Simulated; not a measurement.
**C₂H₇GeN: inputs that go wrong**

3 inputs were typed for C₂H₇GeN. Each is run as it stands; the log then has to tell whether the result can be used.

The runs use an electronic-structure code, Gaussian basis; the settings change from run to run.

### Step 1. The relaxed structure

The geometry comes from an earlier relaxation with PBE0-D4 in a triple-zeta def2 set; it is a stationary point, not always the lowest conformer.

SMILES `[CH3][GeH]1[CH2][NH]1`, 11 atoms, charge 0, spin multiplicity 1.

Atoms are counted from 1 here; the program's logs count them from 0.

Bond lengths: C1–Ge2 1.937 Å, C1–H5 1.090 Å, C1–H6 1.091 Å, C1–H7 1.090 Å, Ge2–C3 1.916 Å, Ge2–N4 1.878 Å, Ge2–H8 1.531 Å, C3–N4 1.482 Å, C3–H9 1.087 Å, C3–H10 1.088 Å, N4–H11 1.013 Å. Angles: Ge2–C1–H5 111.0°, Ge2–C1–H6 110.3°, Ge2–C1–H7 108.2°, H5–C1–H6 109.0°, H5–C1–H7 109.3°, H6–C1–H7 109.0°, C1–Ge2–C3 123.7°, C1–Ge2–N4 113.5°, C1–Ge2–H8 118.0°, C3–Ge2–N4 46.0°, C3–Ge2–H8 117.2°, N4–Ge2–H8 115.8°, Ge2–C3–N4 65.7°, Ge2–C3–H9 120.3°, Ge2–C3–H10 117.8°, N4–C3–H9 114.0°, N4–C3–H10 118.2°, H9–C3–H10 112.9° and more.

### Step 2. Attempt 1

in.yaml

```yaml
crystal:
  periodic: [false, false, false]
  atoms:
    - {symbol: C, position_ang: [-1.103179, 1.461435, -0.185597]}
    - {symbol: Ge, position_ang: [-0.123520, -0.159755, -0.589114]}
    - {symbol: C, position_ang: [1.413707, -0.745699, 0.393881]}
    - {symbol: N, position_ang: [0.125958, -1.273448, 0.902598]}
    - {symbol: H, position_ang: [-0.823397, 2.266875, -0.864905]}
    - {symbol: H, position_ang: [-2.176187, 1.284570, -0.267147]}
    - {symbol: H, position_ang: [-0.868264, 1.754531, 0.837537]}
    - {symbol: H, position_ang: [-0.424230, -0.872599, -1.909951]}
    - {symbol: H, position_ang: [1.917040, -0.069327, 1.080108]}
    - {symbol: H, position_ang: [2.095964, -1.438077, -0.095887]}
    - {symbol: H, position_ang: [0.031406, -2.265405, 0.719077]}
basis:
  gaussian: {orbitals: def2-TZVPD}
hamiltonian: {xc: {name: wB97M-V}, dispersion: d4}
correlation: {electrons: all}
scf: {lower_state_search: full}
```

On the command line:

```console
dft run in.yaml --threads 4 --pin off --events-out ev --progress --plain --max-ram 10444MiB
```

Log:

```text
Error: invalid value for `hamiltonian.dispersion`: no damping is tabulated for this functional; type it, or the functional that lends it
```

Run time: 0.05 s. Hardware: 4 threads of Intel Xeon 6975P-C, shared host.

**Diagnosis.** The program refused the input. The dispersion term doesn't go with the functional. Cure: leave the dispersion key out, since this functional holds its own nonlocal correlation.

### Step 3. Attempt 2

in.yaml

```yaml
crystal:
  periodic: [false, false, false]
  atoms:
    - {symbol: C, position_ang: [-1.128244, 1.421397, -0.191715]}
    - {symbol: Ge, position_ang: [-0.157980, -0.123637, -0.587862]}
    - {symbol: C, position_ang: [1.406347, -0.765957, 0.354063]}
    - {symbol: N, position_ang: [0.096082, -1.234977, 0.882694]}
    - {symbol: H, position_ang: [-0.838360, 2.280183, -0.859220]}
    - {symbol: H, position_ang: [-2.210546, 1.262807, -0.240270]}
    - {symbol: H, position_ang: [-0.862478, 1.771561, 0.818225]}
    - {symbol: H, position_ang: [-0.450335, -0.833844, -1.922402]}
    - {symbol: H, position_ang: [2.000471, -0.113743, 1.084075]}
    - {symbol: H, position_ang: [2.081040, -1.450976, -0.085293]}
    - {symbol: H, position_ang: [0.014664, -2.280787, 0.727369]}
basis:
  gaussian: {orbitals: def2-TZVP}
total_charge: 1
magnetization: {spin_polarized: true, initial_magnetization: 1}
hamiltonian: {xc: {name: TPSS}}
output: {forces: true}
```

The command is unchanged.

Log:

```text
Error: YAML parse error: error: line 19 column 19: hamiltonian.xc: no functional is named "TPSS"; the names, which are not case-sensitive, are SVWN5, SPW92, PBE, PBE0, PBEsol, revPBE, revPBE0, RPBE, rPW86-PBE, HSE06, wPBEh, LC-wPBE, HISS, HF, BLYP, B3LYP, B3LYP5, BHLYP, CAM-B3LYP, r2SCAN, r2SCANh, r2SCAN0, r2SCAN50, B97, wB97, wB97X, wB97X-V, B97M-V, wB97M-V, B2PLYP, B2GP-PLYP, PBE0-DH, PBE-QIDH
  --> <input>:19:19
   |
17 | total_charge: 1
18 | magnetization: {spin_polarized: true, initial_magnetization: 1}
19 | hamiltonian: {xc: {name: TPSS}}
   |                   ^ hamiltonian.xc: no functional is named "TPSS"; the names, which are not case-sensitive, are SVWN5, SPW92, PBE, PBE0, PBEsol, revPBE, revPBE0, RPBE, rPW86-PBE, HSE06, wPBEh, LC-wPBE, HISS, HF, BLYP, B3LYP, B3LYP5, BHLYP, CAM-B3LYP, r2SCAN, r2SCANh, r2SCAN0, r2SCAN50, B97, wB97, wB97X, wB97X-V, B97M-V, wB97M-V, B2PLYP, B2GP-PLYP, PBE0-DH, PBE-QIDH
20 | output: {forces: true}
   |
```

Wall time 0.05 s (4 threads of Intel Xeon 6975P-C, shared host).

**Diagnosis.** Refused before any calculation. The method's name isn't one that the program takes here. It also asks for charge 1 and multiplicity 2, another species or state than the molecule above. Its coordinates are also moved off the relaxed structure (shortest distance 1.06 Å, against 1.01 Å), and have to be restored too. Cure: name a functional that the program knows, and set charge and spin to those of the species named.

### Step 4. Attempt 3

in.yaml

```yaml
crystal:
  periodic: [false, false, false]
  atoms:
    - {symbol: C, position_ang: [-1.103179, 1.461435, -0.185597]}
    - {symbol: Ge, position_ang: [-0.123520, -0.159755, -0.589114]}
    - {symbol: D, position_ang: [1.413707, -0.745699, 0.393881]}
    - {symbol: N, position_ang: [0.125958, -1.273448, 0.902598]}
    - {symbol: H, position_ang: [-0.823397, 2.266875, -0.864905]}
    - {symbol: H, position_ang: [-2.176187, 1.284570, -0.267147]}
    - {symbol: H, position_ang: [-0.868264, 1.754531, 0.837537]}
    - {symbol: H, position_ang: [-0.424230, -0.872599, -1.909951]}
    - {symbol: H, position_ang: [1.917040, -0.069327, 1.080108]}
    - {symbol: H, position_ang: [2.095964, -1.438077, -0.095887]}
    - {symbol: H, position_ang: [0.031406, -2.265405, 0.719077]}
basis:
  gaussian: {orbitals: cc-pVDZ}
magnetization: {spin_polarized: true, initial_magnetization: 2}
hamiltonian: {xc: {name: rPW86-PBE}}
scf: {lower_state_search: off}
output: {forces: true}
```

Launched as before.

Log:

```text
Error: YAML parse error: error: line 6 column 16: `D` is not an element symbol (H … Og, case-exact)
 --> <input>:6:16
  |
4 |     - {symbol: C, position_ang: [-1.103179, 1.461435, -0.185597]}
5 |     - {symbol: Ge, position_ang: [-0.123520, -0.159755, -0.589114]}
6 |     - {symbol: D, position_ang: [1.413707, -0.745699, 0.393881]}
  |                ^ `D` is not an element symbol (H … Og, case-exact)
7 |     - {symbol: N, position_ang: [0.125958, -1.273448, 0.902598]}
8 |     - {symbol: H, position_ang: [-0.823397, 2.266875, -0.864905]}
  |
```

Run time: 0.05 s. Hardware: 4 threads of Intel Xeon 6975P-C, shared host.

Diagnosis: The program refused the input. An element symbol is wrong. It also asks for charge 0 and multiplicity 3, another species or state than the molecule above. Fix: correct the symbol, and set charge and spin to those of the species named.

### Step 5. How the tries ended

```csv
attempt,level,ended,cause,time
1,wB97M-V/def2-TZVPD,refused,the dispersion term doesn't go with the functional,0.05 s
2,TPSS/def2-TZVP,refused,the method's name isn't one that the program takes here,0.05 s
3,rPW86-PBE/cc-pVDZ,refused,an element symbol is wrong,0.05 s
```

3 refused. A refusal costs next to no computing time.
